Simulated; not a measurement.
# Sn3GeTe4: a closer look at a trial structure, part 2 of 3

The task, for Sn3GeTe4: see whether it has a gap, which orbitals make up the states near it and how charge is shared and repeat the electronic structure at other levels of theory.

DFT PBE, scalar-relativistic, plane waves, PAW. The steps go on from the part before.

## 3. The same geometry with r2SCAN

input.yaml reads:

```yaml
crystal:
  lattice:
    - [6.3202446569, 0.0, 0.0]
    - [0.0, 6.3202446569, 0.0]
    - [0.0, 0.0, 6.3202446569]
  atoms:
    - { symbol: Sn, position: [0.5, 0.0, 0.5] }
    - { symbol: Sn, position: [0.0, 0.5, 0.5] }
    - { symbol: Sn, position: [0.5, 0.5, 0.0] }
    - { symbol: Ge, position: [0.0, 0.0, 0.0] }
    - { symbol: Te, position: [0.5, 0.5, 0.5] }
    - { symbol: Te, position: [0.0, 0.5, 0.0] }
    - { symbol: Te, position: [0.5, 0.0, 0.0] }
    - { symbol: Te, position: [0.0, 0.0, 0.5] }
basis:
  ecutwfc: 500
kpoints:
  mp_grid: { grid: [6, 6, 6] }
  band_path:
    path:
      - [[0.0, 0.0, 0.0], [0.0, 0.5, 0.0], [0.5, 0.5, 0.0], [0.0, 0.0, 0.0], [0.5, 0.5, 0.5], [0.0, 0.5, 0.0]]
      - [[0.5, 0.5, 0.5], [0.5, 0.5, 0.0]]
    npoints: 14
hamiltonian:
  xc: r2scan
scf:
  occupations: { method: gaussian, width: 0.01 }
  n_extra_bands: 20
output:
  forces: true
  stress: true
  eigenvalues: true
  populations: true
  dos: { projected: true, de: 0.02, nscf_kmesh: { grid: [8, 8, 8] } }
  bader: true
  write_density: true
  write_potential: true
  elf: true
  volumetric_format: npy
```

Command:

```console
> dft run input.yaml --threads 1 --pin off --max-ram 2560MiB --backend cpu --events-out ev --progress --plain --runs-dir out
```

The program printed:

```text
Warning: RAYON_NUM_THREADS=1 ignored (pool sized by the plan → 1); use --threads N
scf.n_extra_bands = 20 over 60 filled bands (N_el = 120.0): the run solves 80 bands
Engine: dft, x86_64-unknown-linux-gnu
Pseudopotentials: kind: paw
Pseudopotential: Sn, paw, valence charge 14, recommended cutoff 500 eV (meta_gga), Sn.paw
Pseudopotential: Ge, paw, valence charge 14, recommended cutoff 500 eV (meta_gga), Ge.paw
Pseudopotential: Te, paw, valence charge 16, recommended cutoff 500 eV (meta_gga), Te.paw
Functional definition: r2SCAN
  parameter k0 = 0.174
  parameter k1 = 0.065
  parameter a1 = 4.9479
  exchange = r2scan_x(k0 = k0, k1 = k1, a1 = a1)
  correlation = r2scan_c
Crystal: 8 atoms, lattice volume = 252.465 Å³
Basis set: ecut = 500 eV, 6403 PW (Γ), exchange–correlation on 192×192×192 points (64 copies of the dense FFT grid, shifted against one another)
Bands: 80, of which v1, the nominal top of the filled ones, is band 60 counted from 1 (59 counted from 0)
Symmetry: 48 space group operations
Space group: Pm-3m (ITA 221), of the structure as read, at distance tolerance 6.3e-5 Å
k-points: 20 of 216
Non-local potential: Sn, projectors of the file, l = 0: 2, l = 1: 2, l = 2: 2, l = 3: 2
Non-local potential: Ge, projectors of the file, l = 0: 2, l = 1: 2, l = 2: 3, l = 3: 1
Non-local potential: Te, projectors of the file, l = 0: 2, l = 1: 2, l = 2: 2, l = 3: 2
PAW form: soft (Blöchl's): semilocal exchange-correlation on the pseudo side does not see the compensation charge
PAW frozen core: Sn, regenerated for the run's functional (the file was generated under x = pbe(κ = 0.804, μ = 0.2195149727645171), c = pbe(β = 0.06672455060314922))
PAW frozen core: Ge, regenerated for the run's functional (the file was generated under x = pbe(κ = 0.804, μ = 0.2195149727645171), c = pbe(β = 0.06672455060314922))
PAW frozen core: Te, regenerated for the run's functional (the file was generated under x = pbe(κ = 0.804, μ = 0.2195149727645171), c = pbe(β = 0.06672455060314922))
PAW one-centre angular grid: Sn, 590 points (default); XC on 249 of its mesh's 2787 points in the sphere
PAW one-centre angular grid: Ge, 590 points (default); XC on 160 Gauss nodes
PAW one-centre angular grid: Te, 590 points (default); XC on 160 Gauss nodes
Initial density: superposition of atomic densities (neutral atoms: chi_scale 0, normalization atom), corrected by the library's trained network
Initial wavefunctions: pseudopotential atomic-orbital guess
Functional: x = r2scan, c = r2scan; τ floored in thin density (d = 2e-4 eV/Å³)
SCF iter   1: F=—  HF=-50399.458945 eV  |F-HF|=—  |Δ(HF+E_count)|=         —  Δρ=3.73e-3  dr2=2.40e-2  dr2_τ=2.43e-3  ethr=1.77e-3  ⟨swp⟩=7.0  Hψ=6661  notcnv=0  defer=78
preconditioner: auto → Resta (q_TF=auto, 2.410 Å⁻¹)  ε∞=3.2  [insulator: Δε(μ)=0.231 eV  Ē_g=9.866 eV  σ=0.010 eV  W_gap=1.00  n_scr=56 (ndim 8)  ℏωp=14.8 eV  f_vac=0.012  D(μ)=0.00/eV (n_scr^D=0)  ε∞_Penn≈3.2]
SCF iter   2: F=—  HF=-50399.488739 eV  |F-HF|=—  |Δ(HF+E_count)|=   2.98e-2  Δρ=1.69e-3  dr2=7.64e-3  dr2_τ=1.08e-4  ethr=2.00e-5  ⟨swp⟩=3.0  Hψ=2860  notcnv=0  defer=267
SCF iter   3: F=—  HF=-50399.489335 eV  |F-HF|=—  |Δ(HF+E_count)|=   5.96e-4  Δρ=6.97e-4  dr2=9.18e-4  dr2_τ=3.13e-5  ethr=6.37e-6  ⟨swp⟩=2.6  Hψ=1808  notcnv=0  defer=267
SCF iter   4: F=—  HF=-50399.489597 eV  |F-HF|=—  |Δ(HF+E_count)|=   2.62e-4  Δρ=1.69e-4  dr2=4.95e-5  dr2_τ=1.43e-6  ethr=7.65e-7  ⟨swp⟩=2.0  Hψ=2555  notcnv=0  defer=267
SCF iter   5: F=—  HF=-50399.489697 eV  |F-HF|=—  |Δ(HF+E_count)|=   1.00e-4  Δρ=5.49e-5  dr2=7.50e-6  dr2_τ=1.12e-7  ethr=4.13e-8  ⟨swp⟩=2.0  Hψ=2133  notcnv=0  defer=267
SCF iter   6: F=—  HF=-50399.489698 eV  |F-HF|=—  |Δ(HF+E_count)|=   1.71e-6  Δρ=1.46e-5  dr2=5.75e-7  dr2_τ=1.35e-8  ethr=6.25e-9  ⟨swp⟩=2.0  Hψ=2133  notcnv=0  defer=267
SCF iter   7: F=-50399.489699 eV  HF=-50399.489699 eV  |F-HF|=6.13e-9  |Δ(HF+E_count)|=   2.32e-7  Δρ=4.19e-6  dr2=4.33e-8  dr2_τ=4.96e-10  ethr=8.33e-11  ⟨swp⟩=20.1  Hψ=14450  notcnv=0
SCF 1 converged in 7 iterations: F = -50399.489699 eV  dr2 = 4.33e-8
NSCF: frozen V_eff on 86 k-points
NSCF: frozen V_eff on 35 k-points
SCF converged after 7 iterations
Free energy (F): -50399.489699 eV
Harris-Foulkes:  -50399.489699 eV  (|F-HF|=6.13e-9)
Internal energy: -50399.489699 eV  (E = F + TS)
E sigma→0 (E₀):  -50399.489699 eV
Fermi energy:    9.059052 eV
--- Per-component energies (eV) ---
  E_band       = -1608.318990
  E_kinetic    = 1381.126092
  E_local      = -10254.126773  (includes V_loc(G=0)·N_el)
  E_nonlocal   = -927.208891
  E_hartree    = 5961.825427
  E_xc         = -1654.144910
  E_vxc        = -826.999405  (∫ρ·V_xc dr)
  E_paw        = -33241.593557  (= ΣΔE_a)
  E_vpaw       = -2955.581984  (= ΣTr[D̂ρ^β])
  E_aug_tail   = -0.000119  (compensation charges beyond the density's cutoff)
  E_vtau       = 50.827196  (kinetic-family band-sum trace: ∫τ·v_τ [+ j·A + Jᵃ·Aᵃ] dr)
  E_ewald      = -11667.626582
  E_core_change = 2.259616  (= ΣΔE_core)
  E_smearing   = -0.000000  (= −TS)
  E_closure    = -0.000000  (closes the sum)
  Σ components = -50399.489699   (vs F -50399.489699, Δ=0.00e0)
--- Forces (eV/Å), atoms counted from 1 ---
  atom   1  Sn     0.00000000    -0.00000000    -0.00000000
  atom   2  Sn     0.00000000     0.00000000     0.00000000
  atom   3  Sn     0.00000000     0.00000000     0.00000000
  atom   4  Ge    -0.00000000     0.00000000    -0.00000000
  atom   5  Te     0.00000000     0.00000000    -0.00000000
  atom   6  Te     0.00000000    -0.00000000    -0.00000000
  atom   7  Te     0.00000000    -0.00000000    -0.00000000
  atom   8  Te     0.00000000    -0.00000000     0.00000000
  max |Σ_I F_I| component: 1.99e-28 eV/Å
--- Stress (GPa, compression-positive) ---
       -0.852702       0.000000       0.000000
        0.000000      -0.852702       0.000000
        0.000000       0.000000      -0.852702
  P = ⅓ Tr σ = -0.8527 GPa (-8.527 kbar)
--- Band table (eV; the first three rows and the last of 20) ---
  k-point 0: bands = ["-28.9678", "-28.9678", "-28.9622", "-28.9622", "-28.9615", "-28.9615", "-28.9615", "-28.9614", "-28.9597", "-28.9588", "-28.9588", "-28.9563", "-28.9563", "-28.9563", "-28.9555", "-28.9555", "-28.9555", "-28.9548", "-28.9548", "-28.9548", "-17.2045", "-17.2045", "-17.2011", "-17.2011", "-17.2011", "-13.7298", "-13.7189", "-13.7189", "-13.7075", "-13.7075", "-13.7069", "-13.7069", "-13.7069", "-13.7025", "-13.6978", "-13.6978", "-13.6978", "-13.6944", "-13.6944", "-13.6944", "-4.2440", "-2.6412", "-2.5812", "-2.5812", "1.1934", "2.3910", "2.3910", "3.3123", "3.3123", "3.3123", "4.1323", "5.1144", "5.1144", "5.1144", "5.1442", "5.1442", "5.1442", "6.7240", "6.7240", "6.7240", "11.6030", "11.6030", "11.6030", "12.2262", "12.2262", "12.2262", "13.7092", "13.7092", "13.7092", "14.2305", "14.2305", "14.2305", "14.2391", "14.2391", "14.2391", "15.6230", "15.6230", "15.6230", "16.2507", "16.2507"]
  k-point 1: bands = ["-28.9678", "-28.9678", "-28.9622", "-28.9622", "-28.9615", "-28.9615", "-28.9615", "-28.9615", "-28.9596", "-28.9589", "-28.9588", "-28.9563", "-28.9562", "-28.9562", "-28.9556", "-28.9556", "-28.9555", "-28.9549", "-28.9549", "-28.9548", "-17.2045", "-17.2045", "-17.2011", "-17.2011", "-17.2011", "-13.7285", "-13.7188", "-13.7179", "-13.7087", "-13.7075", "-13.7069", "-13.7062", "-13.7062", "-13.7034", "-13.6979", "-13.6979", "-13.6979", "-13.6953", "-13.6953", "-13.6944", "-4.1623", "-2.7594", "-2.5867", "-2.5585", "1.0391", "2.0708", "2.1568", "3.4015", "3.4015", "3.6437", "3.9754", "4.9531", "4.9531", "5.2138", "5.2138", "5.6874", "5.7335", "6.5829", "6.5829", "7.3385", "11.1662", "11.6986", "11.9595", "11.9595", "12.2687", "12.2687", "12.7091", "13.1836", "13.6372", "13.6372", "13.8065", "14.2375", "14.2375", "14.6327", "14.6327", "14.7301", "15.4360", "15.4360", "16.3356", "16.8917"]
  k-point 2: bands = ["-28.9678", "-28.9677", "-28.9622", "-28.9620", "-28.9615", "-28.9615", "-28.9615", "-28.9615", "-28.9595", "-28.9590", "-28.9588", "-28.9563", "-28.9559", "-28.9559", "-28.9556", "-28.9556", "-28.9556", "-28.9552", "-28.9552", "-28.9548", "-17.2046", "-17.2045", "-17.2012", "-17.2012", "-17.2011", "-13.7253", "-13.7183", "-13.7152", "-13.7120", "-13.7080", "-13.7068", "-13.7054", "-13.7040", "-13.7040", "-13.6982", "-13.6982", "-13.6980", "-13.6975", "-13.6975", "-13.6944", "-3.9247", "-3.1282", "-2.5295", "-2.5107", "0.7613", "1.6042", "2.0562", "2.9627", "3.6596", "3.6596", "4.5380", "4.5380", "5.2431", "5.4531", "5.4531", "6.2336", "6.2336", "6.9054", "7.0700", "8.1321", "9.8622", "10.9331", "11.3041", "11.9834", "12.4251", "12.4251", "12.8958", "12.8958", "12.9320", "13.0913", "13.3625", "13.3625", "14.4428", "14.4428", "14.9444", "14.9444", "15.6790", "15.6790", "16.5873", "16.6769"]
  k-point 19: bands = ["-28.9676", "-28.9676", "-28.9618", "-28.9618", "-28.9618", "-28.9615", "-28.9615", "-28.9615", "-28.9589", "-28.9589", "-28.9589", "-28.9559", "-28.9556", "-28.9556", "-28.9556", "-28.9555", "-28.9555", "-28.9554", "-28.9554", "-28.9554", "-17.2046", "-17.2046", "-17.2012", "-17.2012", "-17.2012", "-13.7155", "-13.7155", "-13.7155", "-13.7142", "-13.7142", "-13.7142", "-13.7016", "-13.7016", "-13.7016", "-13.7009", "-13.6979", "-13.6979", "-13.6979", "-13.6972", "-13.6972", "-2.9694", "-2.8586", "-2.8586", "-2.8586", "-0.3385", "0.3959", "0.3959", "0.3959", "7.0578", "7.0578", "7.0578", "7.0884", "7.0884", "7.0884", "7.1951", "7.1951", "8.0670", "8.9423", "8.9423", "8.9423", "9.2414", "9.2414", "9.2414", "9.2893", "9.3631", "9.3631", "9.3631", "9.4274", "9.4274", "9.4730", "9.4730", "9.4730", "17.3912", "17.3912", "17.3912", "17.4355", "17.9405", "17.9405", "17.9405", "18.4118"]
--- Löwdin populations: 8 sites ---
  site symbol       q [e]
     0     Sn     13.8143
     1     Sn     13.8143
     2     Sn     13.8143
     3     Ge     13.9819
     4     Te     16.1019
     5     Te     16.0755
     6     Te     16.0755
     7     Te     16.0755
  spilling = 0.002057 (of n_electrons = 120.000000)
--- Bader charges: 8 sites ---
  site symbol  charge [e]  shift [e]
     0     Sn      0.7051     0.0000
     1     Sn      0.7051     0.0000
     2     Sn      0.7051     0.0000
     3     Ge      0.4572     0.0000
     4     Te     -0.6877     0.0000
     5     Te     -0.6283     0.0000
     6     Te     -0.6283     0.0000
     7     Te     -0.6283     0.0000
  estimated error of the sums over rays = 3.2e-4 e
```

Run time: 6.2 min. Hardware: 1 thread of Intel Xeon at 2.50GHz (Skylake/Cascade Lake), shared host; peak memory 1.7 GiB.

Per atom:

```
atom  Löwdin electrons  Bader charge (e)  Bader volume (Å³)
 Sn1             13.81             +0.71               25.7
 Sn2             13.81             +0.71               25.7
 Sn3             13.81             +0.71               25.7
 Ge4             13.98             +0.46               23.8
 Te5             16.10             -0.69               37.5
 Te6             16.08             -0.63               38.0
 Te7             16.08             -0.63               38.0
 Te8             16.08             -0.63               38.0
```

The Löwdin counts miss 0.25 of the 120 electrons, which the atomic orbitals do not span, so they are no charges.

bands.tsv at the labelled points (eV, zero at the Fermi level; the bands nearest the Fermi level):

```
point  band 57  band 58  band 59  band 60  band 61  band 62  band 63  band 64
    Γ    -3.92    -2.33    -2.33    -2.33     2.54     2.54     2.54     3.17
    X    -2.30    -2.12    -1.10    -0.89     0.54     0.95     1.93     2.10
    M    -1.59    -1.04    -1.04    -0.98     0.53     0.53     0.91     0.95
    Γ    -3.92    -2.33    -2.33    -2.33     2.54     2.54     2.54     3.17
    R    -0.99    -0.12    -0.12    -0.12     0.18     0.18     0.18     0.23
    X    -2.30    -2.12    -1.10    -0.89     0.54     0.95     1.93     2.10
    R    -0.99    -0.12    -0.12    -0.12     0.18     0.18     0.18     0.23
    M    -1.59    -1.04    -1.04    -0.98     0.53     0.53     0.91     0.95
```

Counts of states by energy window (eV from the Fermi level), total and by projection:

| from | to | total | Sn 5s | Sn 5p | Ge 4p | Te 5p |
| --- | --- | --- | --- | --- | --- | --- |
| -8 | -7 | 3.75 | 2.34 | 0.08 | 0.00 | 0.94 |
| -7 | -6 | 0.91 | 0.50 | 0.02 | 0.00 | 0.20 |
| -6 | -5 | 1.19 | 0.11 | 0.35 | 0.09 | 0.58 |
| -5 | -4 | 3.89 | 0.10 | 1.13 | 0.35 | 2.23 |
| -4 | -3 | 6.51 | 0.15 | 1.49 | 0.62 | 4.08 |
| -3 | -2 | 6.62 | 0.22 | 1.05 | 0.48 | 4.63 |
| -2 | -1 | 4.11 | 0.49 | 0.58 | 0.18 | 2.62 |
| -1 | 0 | 1.85 | 0.38 | 0.23 | 0.09 | 1.07 |
| 0 | 1 | 3.63 | 0.03 | 1.74 | 1.18 | 0.29 |
| 1 | 2 | 5.04 | 0.09 | 2.66 | 0.79 | 1.00 |
| 2 | 3 | 5.09 | 0.10 | 2.08 | 0.79 | 1.34 |
| 3 | 4 | 6.07 | 0.07 | 2.06 | 0.70 | 1.57 |
| 4 | 5 | 5.54 | 0.04 | 1.78 | 0.29 | 1.29 |
| 5 | 6 | 5.04 | 0.01 | 1.02 | 0.07 | 0.74 |

A further 91 or so states lie below the table's range.

Density in a lattice plane of the grid's cell (edges 6.32 and 6.32 Å, at 0.000 of the third edge), which holds Sn and Ge and Te.

Ten even steps from ' ' (0.05 e/Å³) to '@' (56.31 e/Å³):
```
--..                  ..::..                  ..
                                                
                                                
                                                
                                                
                                                
                                                
                                                
::..                  ......                  ..
--::..                ::::::                ..::
::..                  ......                  ..
                                                
                                                
                                                
                                                
                                                
                                                
                                                
--..                  ..::..                  ..
@@==                ..::--::..                ==
```
Columns run along the first of these edges and rows up along the second, over one cell in 24 and 20 even steps from the bottom left corner. Atoms in the plane (fractional): Sn at (0.50, 0.50), Ge at (0.00, 0.00), Te at (0.50, 0.00), Te at (0.00, 0.50).

ELF in the same plane.

Ten even steps from ' ' (0.00) to '@' (0.65):
```
  ..==******##@@@@##--      --##@@@@##******==..
==++******++++%%@@%%**++==++**%%@@%%++++******++
********==::--**@@@@@@%%%%%%@@@@@@**--::==******
##**++==::....--**%%@@@@@@@@@@%%**--....::==++**
####**==::..  ..::==**######**==::..  ..::==**##
@@@@@@%%**--....::==++++++++++==::....--**%%@@@@
%%%%@@@@@@**----====++++++++++====----**@@@@@@%%
--++**%%@@%%++====++==--::--==++====++%%@@%%**++
    --##@@@@##++++++::      ::++++++##@@@@##--  
==  ::**@@@@##++++==..      ..==++++##@@@@**::  
    --##@@@@##++++++::      ::++++++##@@@@##--  
--++**%%@@%%++====++==--::--==++====++%%@@%%**++
%%%%@@@@@@**----====++++++++++====----**@@@@@@%%
@@@@@@%%**--....::==++++++++++==::....--**%%@@@@
####**==::..  ..::==**######**==::..  ..::==**##
##**++==::....--**%%@@@@@@@@@@%%**--....::==++**
********==::--**@@@@@@%%%%%%@@@@@@**--::==******
==++******++++%%@@%%**++==++**%%@@%%++++******++
  ..==******##@@@@##--      --##@@@@##******==..
==  ::****####@@%%**::  ==  ::**%%@@####****::  
```
Columns run along the first of these edges and rows up along the second, over one cell in 24 and 20 even steps from the bottom left corner. Atoms in the plane (fractional): Sn at (0.50, 0.50), Ge at (0.00, 0.00), Te at (0.50, 0.00), Te at (0.00, 0.50).

Both are smooth fields of the valence electrons: close to the nuclei they are not physical.

Outside the cores ELF peaks at 0.66 on the Te–Sn line, 1.3 Å from Te; 0.66 beside Te, off the lines to its neighbours, 1.3 Å from Te; 0.47 on the Ge–Te line, 1.2 Å from Ge.

[end of part 2 of 3]
